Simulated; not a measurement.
**LiRh (P-6m2): equation of state**

An exercise on one series of results from a longer session: the logs are not shown, and one member is left open.

Method: DFT r²SCAN, scalar-relativistic, plane waves, PAW.

## The system as given

It takes space group P-6m2 (No. 187, hexagonal). Conventional cell: a = 2.647 Å, b = 2.647 Å, c = 4.329 Å, α = 90.00°, β = 90.00°, γ = 120.00°. Around Li (site symmetry -6m2) lie 6 Li at 2.65 Å and 6 Rh at 2.65 Å. Rh (site symmetry -6m2) is surrounded by 6 Rh at 2.65 Å and 6 Li at 2.65 Å.

Coordinates:

```cif
data_structure
_symmetry_space_group_name_H-M 'P 1'
_symmetry_Int_Tables_number 1
_cell_length_a 2.6473
_cell_length_b 2.6473
_cell_length_c 8.6588
_cell_angle_alpha 90.000
_cell_angle_beta 90.000
_cell_angle_gamma 120.000
_cell_volume 52.55
loop_
_atom_site_label
_atom_site_type_symbol
_atom_site_fract_x
_atom_site_fract_y
_atom_site_fract_z
_atom_site_occupancy
Li1 Li 0.00000 0.00000 0.25000 1
Rh1 Rh 0.66667 0.33333 0.00000 1
Li2 Li 0.00000 0.00000 0.75000 1
Rh2 Rh 0.66667 0.33333 0.50000 1
```

This cell comes from an earlier session at r²SCAN: 13.138 Å³/atom at 0.00 GPa, on a 20×20×6 mesh. The large moments point both ways and cancel.

Volume factors to run: 0.980, 1.020, 0.960, 1.040.

The first run:

Input file input.yaml:

```yaml
crystal:
  lattice:
    - [2.6295577035, 0.0, 0.0]
    - [-1.3147788517, 2.277263772, 0.0]
    - [0.0, 0.0, 8.6006434278]
  atoms:
    - { symbol: Li, position: [0.0, 0.0, 0.250000024] }
    - { symbol: Rh, position: [0.6666666667, 0.3333333333, 0.0], spin: 0.53 }
    - { symbol: Li, position: [0.0, 0.0, 0.749999976] }
    - { symbol: Rh, position: [0.6666666667, 0.3333333333, 0.5], spin: -0.53 }
basis:
  ecutwfc: 500
  ecutrho_ratio: 4
kpoints:
  mp_grid: { grid: [20, 20, 6] }
hamiltonian:
  xc: r2scan
scf:
  occupations: { method: gaussian, width: 0.05 }
output:
  forces: true
  stress: true
  eigenvalues: true
  populations: true
magnetization:
  spin_polarized: true
relax:
  f_tol: 0.01
  max_steps: 40
  cell: { stress_tol: 0.1, fix: [volume] }
```

The run is started by

```bash
$ dft run input.yaml --threads 2 --pin off --max-ram 5120MiB --backend cpu --events-out ev --progress --plain --runs-dir out
```

Steps of the session up to this table: Volume × 0.980; Volume × 1.020; At 0.960 of the relaxed volume; Scaling the volume by 1.040.

One table of the session follows, with a row left open; its other results are not shown here.

It belongs to the step «The fit». 

```
volume (Å³/atom)  energy (meV/atom)  pressure (GPa)  moment of atom 2 (μB)
          12.613               7.78            4.90                   0.47
          12.876                  ?               ?                      ?
          13.138               0.00            0.00                   0.48
          13.401               1.76           -2.10                   0.48
          13.664               6.78           -3.98                   0.49
```

Estimate the missing values for volume (Å³/atom) = 12.876.

Worked estimate for «energy (meV/atom)». A straight line through the neighbours (12.613, 7.78) and (13.138, 0.00) gives 7.78 + (0.00 − 7.78) × (12.876 − 12.613) / (13.138 − 12.613) = 3.88; a parabola fitted to 3 rows on both sides gives 2.00.

The run gave: energy (meV/atom): 1.88; pressure (GPa): 2.33; moment of atom 2 (μB): 0.47. In «energy (meV/atom)» the line misses by +2.00 and the parabola by +0.12.

Limits of these values: Warnings in the runs' records: anti translation declined, stability check not made.

Timing: 5 of the runs behind this (inputs of 4 atoms) needed 3.1 to 4 min of wall time each (median 3.5 min), on 2 threads of Arm Neoverse V2. The hosts were shared with other jobs. The program was a development build.
